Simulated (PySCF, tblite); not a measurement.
# FGeH3Si (triplet): changes of charge, part 3 of 3

tblite 0.8.0 and PySCF 2.14.0. Atoms count from 0. Earlier steps stand in the parts before.

## 26. Single point (FGeH₃Si− (doublet), [F][Ge-][SiH3]): B3LYP-D3(BJ)/ma-def2-TZVP in acetonitrile

Geometry: PBE0-D3(BJ)/ma-def2-SVP.

The job: settings as JSON, then the geometry in Å.

```
{"job": {"kind": "sp", "xc": "B3LYP", "basis": "ma-def2-TZVP", "d3": "d3bj", "grid": 2, "solvent": "acetonitrile"}, "charge": -1, "multiplicity": 2}
F      2.563851     0.427300     0.534617
Ge     1.696451    -0.901587    -0.453071
Si    -0.589532    -0.016674    -0.086617
H     -0.932598     1.368242    -0.610296
H     -1.135237     0.039751     1.330791
H     -1.590606    -0.909073    -0.801756
```

Output:

```text
final grid: 52688 points
cycle   1  E = -2468.4175945242  dE = -1.413e-03  |g| = 2.297e-02  |ddm| = 1.948e-01
cycle   2  E = -2468.4173460312  dE =  2.485e-04  |g| = 4.020e-02  |ddm| = 5.067e-02
cycle   3  E = -2468.4178435476  dE = -4.975e-04  |g| = 4.025e-03  |ddm| = 2.094e-02
cycle   4  E = -2468.4178525295  dE = -8.982e-06  |g| = 2.022e-03  |ddm| = 7.392e-03
cycle   5  E = -2468.4178533838  dE = -8.543e-07  |g| = 3.221e-04  |ddm| = 1.195e-03
cycle   6  E = -2468.4178534654  dE = -8.159e-08  |g| = 8.555e-05  |ddm| = 7.916e-04
cycle   7  E = -2468.4178534701  dE = -4.717e-09  |g| = 2.075e-05  |ddm| = 1.711e-04
converged SCF energy = -2468.4178534701
```

Run time: 8 s. Hardware: 1 thread of AMD EPYC, shared host.

## 27. Single point (FGeH₃Si− (doublet), [F][Ge-][SiH3]): B3LYP-D3(BJ)/ma-def2-TZVP in dichloromethane

Geometry: PBE0-D3(BJ)/ma-def2-SVP.

The job: settings as JSON, then the geometry in Å.

```
{"job": {"kind": "sp", "xc": "B3LYP", "basis": "ma-def2-TZVP", "d3": "d3bj", "grid": 2, "solvent": "dichloromethane"}, "charge": -1, "multiplicity": 2}
F      2.563851     0.427300     0.534617
Ge     1.696451    -0.901587    -0.453071
Si    -0.589532    -0.016674    -0.086617
H     -0.932598     1.368242    -0.610296
H     -1.135237     0.039751     1.330791
H     -1.590606    -0.909073    -0.801756
```

Output:

```text
final grid: 52688 points
cycle   1  E = -2468.4108007208  dE = -1.138e-03  |g| = 2.093e-02  |ddm| = 1.795e-01
cycle   2  E = -2468.4105889781  dE =  2.117e-04  |g| = 3.684e-02  |ddm| = 4.797e-02
cycle   3  E = -2468.4110122197  dE = -4.232e-04  |g| = 3.780e-03  |ddm| = 1.965e-02
cycle   4  E = -2468.4110203666  dE = -8.147e-06  |g| = 1.833e-03  |ddm| = 6.921e-03
cycle   5  E = -2468.4110210703  dE = -7.037e-07  |g| = 2.810e-04  |ddm| = 1.054e-03
cycle   6  E = -2468.4110211315  dE = -6.124e-08  |g| = 7.737e-05  |ddm| = 6.832e-04
cycle   7  E = -2468.4110211356  dE = -4.103e-09  |g| = 1.966e-05  |ddm| = 1.694e-04
converged SCF energy = -2468.4110211356
```

It took 6.7 s on 1 thread of AMD EPYC, shared host.

## 28. Single point (FGeH3Si− (quartet)): B3LYP-D3(BJ)/ma-def2-TZVP

Geometry: PBE0-D3(BJ)/ma-def2-SVP, that of another charge or spin state.

The job: settings as JSON, then the geometry in Å.

```
{"job": {"kind": "sp", "xc": "B3LYP", "basis": "ma-def2-TZVP", "d3": "d3bj", "grid": 2}, "charge": -1, "multiplicity": 4}
F      2.703881     0.315662     0.483398
Ge     1.549195    -0.751144    -0.347183
Si    -0.733730     0.022955    -0.068552
H     -0.890937     1.389885    -0.646210
H     -1.111501     0.014398     1.375193
H     -1.510936    -0.987763    -0.839806
```

Output:

```text
coarse grid: 26544 points
cycle   1  E = -2468.0894335546  dE = -5.739e-01  |g| = 6.688e-01  |ddm| = 1.783e+00
cycle   2  E = -2466.8549133674  dE =  1.235e+00  |g| = 1.924e+00  |ddm| = 2.506e+01
cycle   3  E = -2468.1896196460  dE = -1.335e+00  |g| = 2.916e-01  |ddm| = 2.505e+01
cycle   4  E = -2468.2127812423  dE = -2.316e-02  |g| = 1.181e-01  |ddm| = 3.216e+00
cycle   5  E = -2468.2184268581  dE = -5.646e-03  |g| = 3.463e-02  |ddm| = 3.099e+00
cycle   6  E = -2468.2201737195  dE = -1.747e-03  |g| = 2.391e-02  |ddm| = 4.444e+00
cycle   7  E = -2468.2207292596  dE = -5.555e-04  |g| = 1.661e-02  |ddm| = 8.348e-01
cycle   8  E = -2468.2217500527  dE = -1.021e-03  |g| = 1.602e-02  |ddm| = 5.413e+00
cycle   9  E = -2468.2222359497  dE = -4.859e-04  |g| = 4.951e-03  |ddm| = 2.051e+00
cycle  10  E = -2468.2223640813  dE = -1.281e-04  |g| = 2.286e-03  |ddm| = 1.694e+00
cycle  11  E = -2468.2224172324  dE = -5.315e-05  |g| = 9.423e-04  |ddm| = 1.283e+00
cycle  12  E = -2468.2224334528  dE = -1.622e-05  |g| = 8.690e-04  |ddm| = 8.502e-01
cycle  13  E = -2468.2224388763  dE = -5.424e-06  |g| = 2.915e-04  |ddm| = 5.648e-01
final grid: 52688 points
cycle  14  E = -2468.2224297779  dE = -9.678e-07  |g| = 6.717e-04  |ddm| = 2.220e-01
cycle  15  E = -2468.2224294502  dE =  3.277e-07  |g| = 1.336e-03  |ddm| = 3.128e-02
cycle  16  E = -2468.2224301685  dE = -7.183e-07  |g| = 1.141e-04  |ddm| = 3.891e-02
cycle  17  E = -2468.2224301974  dE = -2.897e-08  |g| = 5.756e-05  |ddm| = 9.022e-03
cycle  18  E = -2468.2224302245  dE = -2.712e-08  |g| = 2.785e-05  |ddm| = 9.971e-03
cycle  19  E = -2468.2224302312  dE = -6.623e-09  |g| = 1.838e-05  |ddm| = 6.571e-03
converged SCF energy = -2468.2224302312
```

It took 15 s on 1 thread of AMD EPYC, shared host.

## 29. Changes of charge: B3LYP-D3(BJ)/ma-def2-TZVP

This step combines the energies above: geometries from PBE0-D3(BJ)/ma-def2-SVP, zero-point and thermal terms from PBE0-D3(BJ)/ma-def2-SVP.

The job: settings as JSON, then the geometry in Å.

```
{"job": {"kind": "rx", "dirs": [1, -1], "geom": {"xc": "PBE0", "basis": "ma-def2-SVP", "d3": "d3bj", "grid": 1}, "hess": 1, "level": {"xc": "B3LYP", "basis": "ma-def2-TZVP", "d3": "d3bj", "solvents": ["acetonitrile", "dichloromethane"]}}, "charge": 0, "multiplicity": 3}
F      2.703881     0.315662     0.483398
Ge     1.549195    -0.751144    -0.347183
Si    -0.733730     0.022955    -0.068552
H     -0.890937     1.389885    -0.646210
H     -1.111501     0.014398     1.375193
H     -1.510936    -0.987763    -0.839806
```

Output (the driver's rows laid out field by field):

```text
ionisation and electron attachment, B3LYP-D3(BJ)/ma-def2-TZVP // PBE0-D3(BJ)/ma-def2-SVP

row 1
  change                  oxidation
  charge                  1
  multiplicity            2
  vertical_ev             7.3956
  vertical_s2             0.754
  formula                 FGeH3Si
  kept                    no
  pieces                  2
  point_group             Cs
  adiabatic_electronic_ev 7.0301
  adiabatic_ev            7.0109
  free_energy_ev          7.0041
  s2                      0.755
  bonds_moved             1 2 2.427 2.637; 0 1 1.778 1.721; 2 5 1.49 1.481; 2 3 1.492 1.485
  spin_on                 1 Ge 0.536; 2 Si 0.375
  charge_moved            1 Ge 0.635; 2 Si 0.104; 0 F 0.081
  vertical_back_ev        6.7726
  relaxation_parent_ev    0.2575
  relaxation_ion_ev       0.3655
  reorganisation_ev       0.623
  solution                solvent acetonitrile, absolute_potential_v 4.6548, solvation_parent_kj -12.51, solvation_ion_kj -239.17; solvent dichloromethane, absolute_potential_v 4.8589, solvation_parent_kj -10.9, solvation_ion_kj -217.87

row 2
  change                  oxidation
  charge                  1
  multiplicity            4
  vertical_ev             12.1918
  vertical_s2             3.76
  not_relaxed             yes

row 3
  change                  reduction
  charge                  -1
  multiplicity            2
  vertical_ev             2.4405
  vertical_s2             0.753
  formula                 FGeH3Si
  smiles                  [F][Ge-][SiH3]
  kept                    yes
  pieces                  1
  point_group             Cs
  adiabatic_electronic_ev 2.8167
  adiabatic_ev            2.8574
  free_energy_ev          2.8513
  s2                      0.753
  bonds_moved             0 1 1.778 1.869; 1 2 2.427 2.479; 2 5 1.49 1.52; 2 3 1.492 1.52
  spin_on                 1 Ge 0.893
  charge_moved            1 Ge -0.475; 2 Si -0.221; 0 F -0.102
  vertical_back_ev        3.156
  relaxation_parent_ev    0.3393
  relaxation_ion_ev       0.3762
  reorganisation_ev       0.7155
  solution                solvent acetonitrile, absolute_potential_v 4.8066, solvation_parent_kj -12.51, solvation_ion_kj -201.16; solvent dichloromethane, absolute_potential_v 4.6373, solvation_parent_kj -10.9, solvation_ion_kj -183.22

row 4
  change                  reduction
  charge                  -1
  multiplicity            4
  vertical_ev             -0.4162
  vertical_s2             3.753
  not_relaxed             yes
```

It took 17 min on 1 thread of AMD EPYC, shared host.

Energy taken up on oxidation, or given off on reduction (eV; adiabatic with zero-point energy):

```csv
change,product,vertical,adiabatic,free energy,reorganisation,⟨S²⟩
oxidation (multiplicity 2),"FGeH3Si (held by a long bond, 2.64 Å)",7.40,7.01,7.00,0.62,0.76
oxidation (multiplicity 4),–,12.19,–,–,–,–
reduction (multiplicity 2),[F][Ge-][SiH3],2.44,2.86,2.85,0.72,0.75
reduction (multiplicity 4),–,-0.42,–,–,–,–
```

On oxidation to multiplicity 2 charge changes most on Ge1 (+0.64 e), Si2 (+0.10 e), F0 (+0.08 e); the spin sits on Ge1 (0.54), Si2 (0.38); the bond Ge1–Si2 goes from 2.427 to 2.637 Å; the absolute potential is 4.65 V in acetonitrile, 4.86 V in dichloromethane.

On reduction to multiplicity 2 charge changes most on Ge1 (-0.47 e), Si2 (-0.22 e), F0 (-0.10 e); the spin sits on Ge1 (0.89); the bond F0–Ge1 goes from 1.778 to 1.869 Å; the absolute potential is 4.81 V in acetonitrile, 4.64 V in dichloromethane.

## 30. Results

The summary covers parts 1 to 3.

```
                                     quantity                                                      value
    strongest single infrared mode (GFN2-xTB)                                       737 cm⁻¹, 373 km/mol
                 zero-point energy (GFN2-xTB)                                              14.7 kcal/mol
                                  point group                                                         Cs
         rotational constants (main isotopes)                                      12.75, 2.84, 2.39 GHz
ionisation energy (B3LYP-D3(BJ)/ma-def2-TZVP)                        vertical 7.40 eV, adiabatic 7.01 eV
ionisation energy (B3LYP-D3(BJ)/ma-def2-TZVP)                                          vertical 12.19 eV
electron affinity (B3LYP-D3(BJ)/ma-def2-TZVP)                        vertical 2.44 eV, adiabatic 2.86 eV
electron affinity (B3LYP-D3(BJ)/ma-def2-TZVP)  vertical -0.42 eV (unbound: the value hangs on the basis)
```

What this shows: No mode is imaginary among the 12: a minimum at this level. The strongest single mode, at 737 cm⁻¹, has its largest shares on H5, H4 and H3 (the list is cut at 3 atoms). GFN2-xTB is a fitted tight-binding method: band positions and strengths are rough. Its intensities can rank the bands wrongly. Over 6 steps the energy fell by 0.198 eV; of the close pairs, F0–Ge1 changed most, 1.855 to 1.778 Å (PBE0/ma-def2-SVP). Steps that list no spin-orbit terms leave them out, which matters at and beside the heavy atoms. At B3LYP-D3(BJ)/ma-def2-TZVP, relaxation with the zero-point term after oxidation moves the energy taken up from 7.40 eV (vertical) to 7.01 eV (adiabatic, with zero-point energy). At B3LYP-D3(BJ)/ma-def2-TZVP, relaxation with the zero-point term after reduction moves the energy given off from 2.44 eV (vertical) to 2.86 eV (adiabatic, with zero-point energy).
